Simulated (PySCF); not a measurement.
# H3Sb (SbH3): CCSD(T)/SBKJC (core potential)

What is the energy change on altering one bond length of H3Sb (SbH3) at CCSD(T)/SBKJC (core potential)? 

The results are computed with PySCF 2.14.0.

**1. The structure to begin with**

H3Sb: 4 atoms, total charge 0, spin state singlet. SMILES: `[H][Sb]([H])[H]`. Geometry: a GFN2-xTB relaxation, a rough one for these elements and not checked as a minimum.

Bond lengths: Sb1–H2 1.686 Å, Sb1–H3 1.685 Å, Sb1–H4 1.686 Å. Angles: H2–Sb1–H3 88.9°, H2–Sb1–H4 88.6°, H3–Sb1–H4 88.8°.

**2. A single-point energy at CCSD(T)/SBKJC (core potential)**

File start.xyz:

```xyz
4

Sb    -0.005390     0.006960     0.745310
H      1.362810    -0.030960    -0.238400
H     -0.656650     1.191140    -0.261420
H     -0.700770    -1.167140    -0.245490
```

File calc.py:

```python
# SbH3
from pyscf import gto, scf, cc

mol = gto.M(
    atom='start.xyz',
    basis='sbkjc',
    ecp={'Sb': 'sbkjc'},
    verbose=3,
    max_memory=1860,
    charge=0,
)

mf = scf.RHF(mol)
mf.conv_tol = 1e-10
mf.kernel()
if not mf.converged:
    mf = mf.newton().run(mf.mo_coeff, mf.mo_occ)

mycc = cc.CCSD(mf)
mycc.kernel()
e_t = mycc.ccsd_t()
e_tot = mycc.e_tot + e_t
print('E(%s) = %.9f' % ('CCSD(T)', e_tot))
```

Launch:

```sh
$ OMP_NUM_THREADS=1 python calc.py
```

What it wrote:

```text
converged SCF energy = -6.96387390566858
E(CCSD) = -7.036832642065987  E_corr = -0.07295873639741141
CCSD(T) correction = -0.00046472196126077
E(CCSD(T)) = -7.037297364
```

Run time: 0.56 s. Hardware: 1 thread of Arm Neoverse V2, shared host; peak memory 0.12 GiB.

**3. The distorted shape at the same level**

File job.py:

```python
from pyscf import gto, scf, cc

system = gto.Mole()
system.atom = '''
Sb    -0.527343     0.027486     1.780258
H      2.575338    -0.058506    -0.450511
H     -1.758046     2.265262    -0.122186
H     -1.841421    -2.191241    -0.092083
'''
system.charge = 0
system.verbose = 4
system.unit = 'bohr'
system.ecp = {'Sb': 'sbkjc'}
system.max_memory = 1860
system.basis = 'sbkjc'
system.spin = 0
system.build()

calc0 = scf.RHF(system)
calc0.conv_tol = 1e-10
calc0.kernel()
if not calc0.converged:
    calc0 = calc0.newton().run(calc0.mo_coeff, calc0.mo_occ)

mycc = cc.CCSD(calc0)
mycc.kernel()
e_t = mycc.ccsd_t()
e_final = mycc.e_tot + e_t
print('Final energy', e_final)
```

Launch:

```sh
$ OMP_NUM_THREADS=1 python job.py
```

What it wrote:

```text
PySCF version 2.14.0

[INPUT] num. atoms = 4
[INPUT] num. electrons = 8
[INPUT] charge = 0
[INPUT] spin (= nelec alpha-beta = 2S) = 0
[INPUT] symmetry False subgroup None
[INPUT] Mole.unit = bohr
[INPUT] Symbol           X                Y                Z      unit          X                Y                Z       unit  Magmom
[INPUT]  1 Sb    -0.279057897938   0.014544964819   0.942071963158 AA   -0.527343000000   0.027486000000   1.780258000000 Bohr   0.0
[INPUT]  2 H      1.362810180016  -0.030960041902  -0.238400154469 AA    2.575338000000  -0.058506000000  -0.450511000000 Bohr   0.0
[INPUT]  3 H     -0.930317878949   1.198725027163  -0.064658046693 AA   -1.758046000000   2.265262000000  -0.122186000000 Bohr   0.0
[INPUT]  4 H     -0.974438028910  -1.159554800834  -0.048728225113 AA   -1.841421000000  -2.191241000000  -0.092083000000 Bohr   0.0

nuclear repulsion = 5.07777863888234
number of shells = 10
number of NR pGTOs = 29
number of NR cGTOs = 14
basis = sbkjc
ecp = {'Sb': 'sbkjc'}

******** <class 'pyscf.scf.hf.RHF'> ********
method = RHF
initial guess = minao
damping factor = 0
level_shift factor = 0
DIIS = <class 'pyscf.scf.diis.CDIIS'>
diis_start_cycle = 1
diis_space = 8
diis_damp = 0
SCF conv_tol = 1e-10
SCF conv_tol_grad = None
SCF max_cycles = 50
direct_scf = True
direct_scf_tol = 1e-13
Set gradient conv threshold to 1e-05
Initial guess from minao.
init E= -6.26401427418694
  HOMO = -0.225170128480501  LUMO = 0.062740328508841  gap/eV = 7.83444
cycle= 1 E= -6.93928294143591  delta_E= -0.675  |g|= 0.0784  |ddm|= 1.87
  HOMO = -0.370205711774061  LUMO = 0.0689703112794993  gap/eV = 11.95059
cycle= 2 E= -6.94444931432936  delta_E= -0.00517  |g|= 0.0196  |ddm|= 0.216
  HOMO = -0.363371089674351  LUMO = 0.0757208818027022  gap/eV = 11.94830
cycle= 3 E= -6.94485115669342  delta_E= -0.000402  |g|= 0.00413  |ddm|= 0.0681
  HOMO = -0.365010044012677  LUMO = 0.0757326849522244  gap/eV = 11.99322
cycle= 4 E= -6.94487013994539  delta_E= -1.9e-05  |g|= 0.000668  |ddm|= 0.0172
  HOMO = -0.364920810195989  LUMO = 0.0758082707619696  gap/eV = 11.99285
cycle= 5 E= -6.94487072606394  delta_E= -5.86e-07  |g|= 0.000153  |ddm|= 0.00259
  HOMO = -0.364961608456326  LUMO = 0.0757958767992781  gap/eV = 11.99362
cycle= 6 E= -6.94487076134752  delta_E= -3.53e-08  |g|= 2.52e-05  |ddm|= 0.00064
  HOMO = -0.364957101471944  LUMO = 0.0757995916429277  gap/eV = 11.99360
cycle= 7 E= -6.94487076231322  delta_E= -9.66e-10  |g|= 4.04e-06  |ddm|= 0.000107
  HOMO = -0.364957697365673  LUMO = 0.0757990148533292  gap/eV = 11.99360
cycle= 8 E= -6.94487076233638  delta_E= -2.32e-11  |g|= 2.89e-07  |ddm|= 1.85e-05
  HOMO = -0.364957655076634  LUMO = 0.0757990588657853  gap/eV = 11.99360
Extra cycle  E= -6.94487076233646  delta_E= -7.82e-14  |g|= 8.63e-08  |ddm|= 8.71e-07
converged SCF energy = -6.94487076233646

******** <class 'pyscf.cc.ccsd.CCSD'> ********
CC2 = 0
CCSD nocc = 4, nmo = 14
max_cycle = 50
direct = 0
conv_tol = 1e-07
conv_tol_normt = 1e-05
diis_space = 6
diis_start_cycle = 0
diis_start_energy_diff = 1e+09
Init t2, MP2 energy = -6.99949211908509  E_corr(MP2) -0.0546213567486266
Init E_corr(CCSD) = -0.0546213567486327
cycle = 1  E_corr(CCSD) = -0.0704715202776355  dE = -0.0158501635  norm(t1,t2) = 0.0538925
cycle = 2  E_corr(CCSD) = -0.0762738476613272  dE = -0.00580232738  norm(t1,t2) = 0.0243966
cycle = 3  E_corr(CCSD) = -0.0808277069455799  dE = -0.00455385928  norm(t1,t2) = 0.0122339
cycle = 4  E_corr(CCSD) = -0.0807924031084064  dE = 3.53038372e-05  norm(t1,t2) = 0.00218685
cycle = 5  E_corr(CCSD) = -0.0807982170748751  dE = -5.81396647e-06  norm(t1,t2) = 0.000556816
cycle = 6  E_corr(CCSD) = -0.0808008980332897  dE = -2.68095841e-06  norm(t1,t2) = 0.000150805
cycle = 7  E_corr(CCSD) = -0.0807999855356924  dE = 9.12497597e-07  norm(t1,t2) = 5.25197e-05
cycle = 8  E_corr(CCSD) = -0.0808011166786364  dE = -1.13114294e-06  norm(t1,t2) = 1.30754e-05
cycle = 9  E_corr(CCSD) = -0.080801186103025  dE = -6.94243886e-08  norm(t1,t2) = 3.76505e-06
CCSD converged
E(CCSD) = -7.025671948439487  E_corr = -0.08080118610302502
CCSD(T) correction = -0.000559871862369464
Final energy -7.026231820301857
```

Run time: 0.58 s. Hardware: 1 thread of Arm Neoverse V2, shared host; peak memory 0.12 GiB.

**4. Summary of results**

Level: CCSD(T)/SBKJC (core potential).

| quantity | value |
| --- | --- |
| first shape: total energy | -7.03730 Eh |
| first shape: dipole moment (Hartree–Fock density) | 0.28 D |
| first shape: HOMO energy (Hartree–Fock orbitals) | -9.88 eV |
| first shape: LUMO energy (Hartree–Fock orbitals) | 2.92 eV |
| first shape: HOMO–LUMO gap (Hartree–Fock orbitals) | 12.81 eV |
| first shape: correlation energy | -73.4 mEh |
| first shape: (T) correction | -0.46 mEh |
| first shape: T1 diagnostic | 0.011 |
| distorted shape: total energy | -7.02623 Eh |
| distorted shape: dipole moment (Hartree–Fock density) | 0.73 D |
| distorted shape: HOMO energy (Hartree–Fock orbitals) | -9.93 eV |
| distorted shape: LUMO energy (Hartree–Fock orbitals) | 2.06 eV |
| distorted shape: HOMO–LUMO gap (Hartree–Fock orbitals) | 11.99 eV |
| distorted shape: correlation energy | -81.4 mEh |
| distorted shape: (T) correction | -0.56 mEh |
| distorted shape: T1 diagnostic | 0.013 |
| energy change with the Sb1–H2 bond stretched from 1.686 to 2.023 Å | 0.301 eV |

What this shows: With the Sb1–H2 bond stretched from 1.686 to 2.023 Å the energy rises by 0.30 eV (29.1 kJ/mol). The first shape isn't relaxed at this level, so the change isn't measured from a minimum. Mulliken charges (first shape) of the mean-field density run from -0.15 on H2 to +0.46 on Sb1. The triples (first shape) make up 0.6 % of the correlation energy. Mulliken charges (distorted shape) of the mean-field density run from -0.16 on H3 to +0.45 on Sb1; they depend strongly on the basis. The triples (distorted shape) make up 0.7 % of the correlation energy.
